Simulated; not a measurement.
# CH2BF2N: ladder of methods at one geometry, by script

How do the methods compare on CH2BF2N, in result and in cost? Wanted for CH2BF2N: a ladder of methods at one geometry.

Program: the Python package of the program. The levels of theory stand in the script. These are calculated values, not measurements.

## Step 1: The structure

Bond lengths: F1–B2 1.385 Å, B2–N3 1.541 Å, B2–C4 1.619 Å, N3–C4 1.406 Å, C4–F5 1.394 Å, N3–H6 1.069 Å, C4–H7 1.083 Å. Angles: F1–B2–N3 152.0°, F1–B2–C4 154.8°, N3–B2–C4 52.8°, B2–N3–C4 66.5°, B2–N3–H6 107.4°, C4–N3–H6 108.2°, B2–C4–N3 60.7°, B2–C4–F5 110.2°, B2–C4–H7 117.9°, N3–C4–F5 112.8°, N3–C4–H7 117.8°, F5–C4–H7 122.1°.

No structure file is read: the coordinates are typed or built in the script.

## Step 2: Script

The input, ch2bf2n_methods.py:

```python
'''One geometry of CH2BF2N, method by method.'''

from pathlib import Path
import warnings

import dft as az
import numpy as np

warnings.simplefilter('ignore', az.DeckWarning)

molecule = (
    az.Crystal.molecule()
    .atom('F', (-2.2698, 0.3234, 0.315))
    .atom('B', (-0.9121, 0.057, 0.2515))
    .atom('N', (0.5021, 0.047, 0.8632))
    .atom('C', (0.4774, -0.3004, -0.4994))
    .atom('F', (0.5723, -1.6758, -0.7071))
    .atom('H', (0.8241, 1.0637, 0.9428))
    .atom('H', (0.867, 0.4171, -1.2117))
)

base = molecule.calculation().basis(gaussian='def2-SVP')

print('functional    E (Ha)        dipole (D)   HOMO (eV)  LUMO (eV)')
for name in ['revpbe', 'hse06', 'hf', 'blyp', 'lc_wpbe']:
    report = base.functional(name).forces().orbitals().run(runs_dir='runs').report
    lines = Path(report['orbitals_path']).read_text().splitlines()
    field_of = lambda key: [line.split('=')[1].strip() for line in lines if line.startswith(key)]
    orbitals = [(27.211386 * float(e), s, float(n)) for e, s, n in zip(field_of('Ene='), field_of('Spin='), field_of('Occup='))]
    homo = max(e for e, _, n in orbitals if n > 0.5)
    lumo = min(e for e, _, n in orbitals if n < 0.5)
    dipole = 4.803205 * np.linalg.norm(report['charge_distribution']['dipole_moment_e_ang'])
    print(f'{name:10s} {report["free_energy_ev"] / 27.211386246:14.6f} {dipole:9.3f} {homo:11.3f} {lumo:10.3f}')
```

## Step 3: The calls as engine input

The package turns the script's settings into the engine's input (first run):

```yaml
crystal:
  periodic: [false, false, false]
  atoms:
    - { symbol: F, position_ang: [-2.2698, 0.3234, 0.315] }
    - { symbol: B, position_ang: [-0.9121, 0.057, 0.2515] }
    - { symbol: "N", position_ang: [0.5021, 0.047, 0.8632] }
    - { symbol: C, position_ang: [0.4774, -0.3004, -0.4994] }
    - { symbol: F, position_ang: [0.5723, -1.6758, -0.7071] }
    - { symbol: H, position_ang: [0.8241, 1.0637, 0.9428] }
    - { symbol: H, position_ang: [0.867, 0.4171, -1.2117] }
basis:
  gaussian:
    orbitals: def2-SVP
hamiltonian:
  xc: revpbe
output:
  orbitals: {}
  forces: true
```

## Step 4: Running it

Run with:

```sh
python ch2bf2n_methods.py
```

Output:

```text
functional    E (Ha)        dipole (D)   HOMO (eV)  LUMO (eV)
revpbe        -318.233426     2.722      -5.212     -1.725
hse06         -317.982733     2.947      -6.348     -1.232
hf            -316.754318     3.288     -10.151      3.020
blyp          -318.271644     2.707      -5.134     -1.657
lc_wpbe       -318.139538     2.993      -9.522      1.662
```

It took 8.6 s on 1 thread of Arm Neoverse V2, shared host; peak memory 0.21 GiB.

## Step 5: Inputs of later runs

The engine's inputs for some of the other runs:

Run 3, against run 1:

```diff
@@ -15 +15 @@
-  xc: revpbe
+  xc: hf
```

Run 4, against run 1:

```diff
@@ -15 +15 @@
-  xc: revpbe
+  xc: blyp
```

Run 5, against run 1:

```diff
@@ -15 +15 @@
-  xc: revpbe
+  xc: lc_wpbe
```

Lines on the test bed's own set-up are left out of the output.

## Step 6: What each run gave

One row for each of the 5 runs:

```
run  functional  energy (eV)  SCF cycles  CPU time (s)
  1      revpbe   -8659.5727          18           1.6
  2       hse06   -8652.7510          18           2.2
  3          hf   -8619.3241          15          0.72
  4        blyp   -8660.6126          18           1.6
  5     lc_wpbe   -8657.0178          19             2
```

Totals under unlike functionals or potentials can't be compared directly.

The fields below are those of run 1.

## Step 7: Orbitals and fields

Orbitals, density, ELF and potential are computed afterwards from the orbital file.

Frontier orbitals at revPBE/def2-SVP, with the share of their density that lies nearest to each atom:

```
orbital  energy (eV)                    lies on
   HOMO        -5.21  B2 26 %; N3 23 %; C4 22 %
   LUMO        -1.73  B2 59 %; F1 12 %; N3 10 %
```

ELF in a plane through or near 4 of the atoms.

Ten even steps from ' ' (0.00) to '@' (0.99):
```
                                                        
                                                        
                                                        
                        ::==--..                        
                      **%%@@@@**::                      
                    ..##@@@@@@%%--                      
                      **@@@@@@##::                      
                      --**%%%%++--::..                  
                  ..::==******####==::........          
                ..==++####**++++----====++++==::        
                ..--==..::++##::@@::**%%%%%%**--        
                ::--++++==##@@**::==##%%**%%**--        
              --**####**----**##++--++##%%##==::        
              --**##%%##==  ..==::..::==++==::          
              ..==******--              ....            
                ..::--::..                              
                                                        
                                                        
                                                        
                                                        
```
The map spans 9.7 Å across and 8.5 Å up, centred on the molecule. Atoms in the plane (x, y in Å): F1 (2.2, -0.6), B2 (0.9, -0.2), C4 (-0.7, -0.3), H6 (-0.1, 1.6).

log10 of the density (e/Å³) in the same plane.

Values, 10 rows by 14 columns:
```
-4.0 -4.0 -4.0 -4.0 -4.0 -4.0 -4.0 -4.0 -4.0 -4.0 -4.0 -4.0 -4.0 -4.0
-4.0 -4.0 -4.0 -4.0 -4.0 -3.8 -3.2 -3.1 -3.5 -4.0 -4.0 -4.0 -4.0 -4.0
-4.0 -4.0 -4.0 -4.0 -3.4 -2.4 -1.5 -1.3 -2.1 -3.2 -4.0 -4.0 -4.0 -4.0
-4.0 -4.0 -4.0 -3.7 -2.6 -1.6 -0.3  0.0 -1.1 -2.1 -2.9 -3.6 -4.0 -4.0
-4.0 -4.0 -4.0 -2.8 -1.7 -0.8  0.0  0.1 -0.4 -0.9 -1.3 -1.9 -3.4 -4.0
-4.0 -4.0 -3.8 -2.3 -1.0 -0.1  1.0  0.0  1.8  0.2  0.7 -0.5 -2.2 -4.0
-4.0 -4.0 -3.9 -1.9 -0.4  0.4 -0.1 -0.6 -0.6 -0.3  0.2 -0.8 -2.5 -4.0
-4.0 -4.0 -4.0 -2.4 -1.0 -0.5 -0.9 -1.8 -2.0 -1.9 -1.7 -2.4 -3.9 -4.0
-4.0 -4.0 -4.0 -4.0 -2.8 -2.5 -2.7 -3.2 -3.3 -3.6 -4.0 -4.0 -4.0 -4.0
-4.0 -4.0 -4.0 -4.0 -4.0 -4.0 -4.0 -4.0 -4.0 -4.0 -4.0 -4.0 -4.0 -4.0
```
The map spans 9.7 Å across and 8.5 Å up, centred on the molecule. Atoms in the plane (x, y in Å): F1 (2.2, -0.6), B2 (0.9, -0.2), C4 (-0.7, -0.3), H6 (-0.1, 1.6).

On the surface of density 0.002 e/bohr³ the electrostatic potential runs from -1.15 V near N3 to 2.14 V near H6.

## Step 8: What came out

| quantity | value |
| --- | --- |
| runs compared | 5 |
| HOMO-LUMO gap of the mean field (revPBE/def2-SVP) | 3.49 eV |

In words: All 5 runs converged, in 15 to 19 cycles. The geometry is a force-field or estimated start, not a minimum of this method, and the basis set is short of its limit. A lower total doesn't mark the better method: functionals have no common bound, and MP2 and coupled cluster aren't variational. Levels such as HOMO and LUMO are orbital energies: with these approximate functionals they aren't the ionisation energy and electron affinity, and their gap isn't the fundamental gap. hse06 follows the composition of plane-wave codes, whose totals differ by tens of mHa, up to about 0.1 Ha, from the form usual in Gaussian-basis programs (wpbeh).
